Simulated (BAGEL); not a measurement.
# One shape, several levels: Li2H2O2 ((LiOH)2 ring)

We compute a comparison of 6 runs (HF/STO-3G, HF/3-21G, HF/cc-pVDZ, B3LYP/6-31G*, RI-MP2/x2c-SVPall) of Li2H2O2 ((LiOH)2 ring). 

The calculation is run with BAGEL 1.2.2.

5 further runs of the same task are left out: 3 that didn't finish, 2 set aside as unsound or not needed.

### Step 1. Starting point

Li2H2O2 has 6 atoms, charge 0, and is taken as a singlet. The shape comes from GFN2-xTB, which is rough for such elements, and wasn't checked as a minimum.

Bond lengths: Li1–O2 1.747 Å, O2–Li3 1.747 Å, Li1–O4 1.748 Å, Li3–O4 1.748 Å, O2–H5 0.955 Å, O4–H6 0.955 Å. Angles: Li1–O2–Li3 79.6°, O2–Li1–O4 100.4°, O2–Li3–O4 100.4°, Li1–O4–Li3 79.6°, Li1–O2–H5 140.2°, Li3–O2–H5 140.2°, Li1–O4–H6 140.3°, Li3–O4–H6 140.2°.

### Step 2. A single-point energy at HF/STO-3G (run 1)

input.json reads:

```json
{ "bagel": [

{
  "title": "molecule",
  "basis": "sto-3g",
  "df_basis": "qzvpp-jkfit",
  "angstrom": true,
  "geometry": [
    { "atom": "Li", "xyz": [       0.807460,      -0.194960,       0.749300 ] },
    { "atom": "O", "xyz": [      -0.356790,       1.105830,       0.672450 ] },
    { "atom": "Li", "xyz": [      -0.805350,       0.196950,      -0.750290 ] },
    { "atom": "O", "xyz": [       0.357390,      -1.105580,      -0.672660 ] },
    { "atom": "H", "xyz": [      -0.608920,       1.893940,       1.149240 ] },
    { "atom": "H", "xyz": [       0.606200,      -1.896180,      -1.148040 ] }
  ]
},

{
  "title": "hf",
  "df": false
},

{
  "title": "print",
  "file": "orbitals.molden",
  "orbitals": true
}

]}
```

Run with:

```sh
$ BAGEL_NUM_THREADS=1 BAGEL input.json > input.out
```

The program printed:

```text
* using 1 threads per process

  ===============================================================
  ===============================================================

  *** Geometry ***

  { "atom" : "Li", "xyz" : [      1.525878,     -0.368421,      1.415972 ] },
  { "atom" : "O", "xyz" : [     -0.674235,      2.089716,      1.270746 ] },
  { "atom" : "Li", "xyz" : [     -1.521891,      0.372182,     -1.417843 ] },
  { "atom" : "O", "xyz" : [      0.675369,     -2.089243,     -1.271143 ] },
  { "atom" : "H", "xyz" : [     -1.150692,      3.579028,      2.171749 ] },
  { "atom" : "H", "xyz" : [      1.145552,     -3.583261,     -2.169481 ] },

  Number of auxiliary basis functions:      292

  Since a DF basis is specified, we compute 2- and 3-index integrals:
    o Being stored without compression. Storage requirement is 0.001 GB

  Number of basis functions:       22
  Number of electrons      :       24

    * METHOD: MOLECULE                             0.05

  *** RHF ***

  === Nuclear Repulsion ===
    57.6045435200

      * DIIS with orbital gradients will be used.

  === RHF iteration (sto-3g) ===
      0       -163.37602539          0.04537559           0.02
      1       -163.66101138          0.01328433           0.02
      2       -163.68909027          0.00539522           0.02
[... 10 lines of this table left out ...]
     13       -163.69409203          0.00000001           0.02
    * SCF iteration converged.

    * Permanent dipole moment:
           (    0.000350,    -0.000768,    -0.000402) a.u.

    * METHOD: HF                                   0.30

    * METHOD: PRINT                                0.00

  ===============================================================
```

It took 0.53 s on 1 thread of Arm Neoverse V2, shared host.

### Step 3. A single-point energy at HF/3-21G (run 2)

hf.json reads:

```json
{ "bagel" : [

{
  "title" : "molecule",
  "basis" : "3-21g",
  "df_basis" : "qzvpp-jkfit",
  "angstrom" : true,
  "geometry" : [
    { "atom" : "Li", "xyz" : [       0.807460,      -0.194960,       0.749300 ] },
    { "atom" : "O", "xyz" : [      -0.356790,       1.105830,       0.672450 ] },
    { "atom" : "Li", "xyz" : [      -0.805350,       0.196950,      -0.750290 ] },
    { "atom" : "O", "xyz" : [       0.357390,      -1.105580,      -0.672660 ] },
    { "atom" : "H", "xyz" : [      -0.608920,       1.893940,       1.149240 ] },
    { "atom" : "H", "xyz" : [       0.606200,      -1.896180,      -1.148040 ] }
  ]
},

{ "title" : "hf", "df" : false },

{ "title" : "print", "file" : "orbitals.molden", "orbitals" : true }

]}
```

Run with:

```sh
$ BAGEL_NUM_THREADS=1 BAGEL hf.json > hf.out
```

The program printed:

```text
* using 1 threads per process

  ===============================================================
  ===============================================================

  *** Geometry ***

  { "atom" : "Li", "xyz" : [      1.525878,     -0.368421,      1.415972 ] },
  { "atom" : "O", "xyz" : [     -0.674235,      2.089716,      1.270746 ] },
  { "atom" : "Li", "xyz" : [     -1.521891,      0.372182,     -1.417843 ] },
  { "atom" : "O", "xyz" : [      0.675369,     -2.089243,     -1.271143 ] },
  { "atom" : "H", "xyz" : [     -1.150692,      3.579028,      2.171749 ] },
  { "atom" : "H", "xyz" : [      1.145552,     -3.583261,     -2.169481 ] },

  Number of auxiliary basis functions:      292

  Since a DF basis is specified, we compute 2- and 3-index integrals:
    o Being stored without compression. Storage requirement is 0.004 GB

  Number of basis functions:       40
  Number of electrons      :       24

    * METHOD: MOLECULE                             0.06

  *** RHF ***

  === Nuclear Repulsion ===
    57.6045435200

      * DIIS with orbital gradients will be used.

  === RHF iteration (3-21g) ===
      0       -163.73567938          0.03840638           0.02
      1       -164.88664801          0.03664654           0.02
      2       -165.01802842          0.00856050           0.02
[... 9 lines of this table left out ...]
     12       -165.03763446          0.00000001           0.02
    * SCF iteration converged.

    * Permanent dipole moment:
           (    0.000611,    -0.000869,    -0.000338) a.u.

    * METHOD: HF                                   0.34

    * METHOD: PRINT                                0.00

  ===============================================================
```

Run time: 0.57 s. Hardware: 1 thread of Arm Neoverse V2, shared host.

Run 3 isn't shown in full; the table further down has it.

### Step 4. Energy and forces at B3LYP/6-31G(d) (density fitting with qzvpp-jkfit, spherical functions) (run 4)

dft.json reads:

```json
{ "bagel": [

{
  "title": "molecule",
  "basis": "6-31gs.json",
  "df_basis": "qzvpp-jkfit",
  "angstrom": true,
  "geometry": [
    { "atom": "Li", "xyz": [    0.807460,   -0.194960,    0.749300 ] },
    { "atom": "O", "xyz": [   -0.356790,    1.105830,    0.672450 ] },
    { "atom": "Li", "xyz": [   -0.805350,    0.196950,   -0.750290 ] },
    { "atom": "O", "xyz": [    0.357390,   -1.105580,   -0.672660 ] },
    { "atom": "H", "xyz": [   -0.608920,    1.893940,    1.149240 ] },
    { "atom": "H", "xyz": [    0.606200,   -1.896180,   -1.148040 ] }
  ]
},
{
  "title": "force",
  "method": [
    {
      "title": "ks",
      "xc_func": "b3lyp"
    }
  ]
}

]}
```

The basis set 6-31G* is read from a file made from the Basis Set Exchange's data (not shown).

Run with:

```sh
$ BAGEL_NUM_THREADS=1 BAGEL dft.json > dft.out
```

The program printed:

```text
* using 1 threads per process

  ===============================================================
  ===============================================================

  *** Geometry ***

[... 21 lines left out ...]
    * Removing 11921 points whose weight is below 1.00e-10
[... 13 lines left out ...]
    * SCF iteration converged.
[... 1 line left out ...]
    * Permanent dipole moment:
[... 30 lines left out ...]
    * METHOD: FORCE                                4.08

  ===============================================================
```

Wall time 4.5 s (1 thread of Arm Neoverse V2, shared host); peak memory 0.51 GiB.

Run 5 isn't shown in full; the table further down has it.

### Step 5. Energy and gradient at RI-MP2/x2c-SVPall (DKH2, density fitting with svp-jkfit, cc-pvdz-ri for correlation) (run 6)

calc.json reads:

```json
{ "bagel" : [

{
  "title" : "molecule",
  "basis" : "x2c-svpall.json",
  "df_basis" : "svp-jkfit",
  "angstrom" : false,
  "dkh" : true,
  "geometry" : [
    { "atom" : "Li", "xyz" : [     1.52587826,    -0.36842101,     1.41597179 ] },
    { "atom" : "O", "xyz" : [    -0.67423538,     2.08971584,     1.27074633 ] },
    { "atom" : "Li", "xyz" : [    -1.52189093,     0.37218156,    -1.41784261 ] },
    { "atom" : "O", "xyz" : [     0.67536922,    -2.08924341,    -1.27114317 ] },
    { "atom" : "H", "xyz" : [    -1.15069203,     3.57902790,     2.17174885 ] },
    { "atom" : "H", "xyz" : [     1.14555198,    -3.58326088,    -2.16948118 ] }
  ]
},

{
  "title" : "force",
  "method" : [
    { "title" : "mp2", "charge" : 0, "ncore" : 2, "aux_basis" : "cc-pvdz-ri" }
  ]
}

]}
```

The basis set x2c-SVPall is read from a file made from the Basis Set Exchange's data (not shown).

Run with:

```sh
$ BAGEL_NUM_THREADS=1 BAGEL calc.json > calc.out
```

The program printed:

```text
* using 1 threads per process

  ===============================================================
  ===============================================================

  *** Geometry ***

[... 32 lines left out ...]
    * SCF iteration converged.
[... 1 line left out ...]
    * Permanent dipole moment:
[... 13 lines left out ...]
      MP2 correlation energy:   -0.4175594979
[... 1 line left out ...]
    * Permanent dipole moment: MP2 unrelaxed
[... 10 lines left out ...]
    * Permanent dipole moment: MP2 relaxed
[... 29 lines left out ...]
    * METHOD: FORCE                                1.21

  ===============================================================
```

Wall time 1.4 s (1 thread of Arm Neoverse V2, shared host).

### Step 6. Overview of the runs

```tsv
run	level	integral approximation	task	energy (Eh)	dipole moment (D)	wall time
1	HF/STO-3G	none	energy	-163.694092	0.00	0.53 s
2	HF/3-21G	none	energy	-165.037634	0.00	0.57 s
3	HF/cc-pVDZ (density fitting with svp-jkfit)	svp-jkfit	gradient	-165.954796	0.00	1.1 s
4	B3LYP/6-31G* (density fitting with qzvpp-jkfit, spherical functions)	qzvpp-jkfit	gradient	-166.846057	0.00	4.5 s
5	B3LYP/6-31G* (density fitting with qzvpp-jkfit, Cartesian functions)	qzvpp-jkfit	energy	-166.848399	0.00	2.8 s
6	RI-MP2/x2c-SVPall (DKH2, density fitting with svp-jkfit, cc-pvdz-ri for correlation)	svp-jkfit	gradient	-166.329116	0.00	1.4 s
```

### Step 7. What came out

```
                                                      quantity          value
                                           run 6: total energy  -166.32912 Eh
run 6: dipole moment (of the density that the program reports)         0.00 D
            run 6: correlation energy (2 core orbitals frozen)     -417.6 mEh
                               run 6: largest force on an atom     0.401 eV/Å
```

In words: Over runs 1, 2, 5 the HOMO–LUMO gap runs from 5.64 eV (B3LYP/6-31G*) to 12.05 eV (HF/STO-3G). The two ends differ in method and basis. In run 1 the basis is minimal, so the values are rough. All runs together took 11 s, the longest 4.5 s.
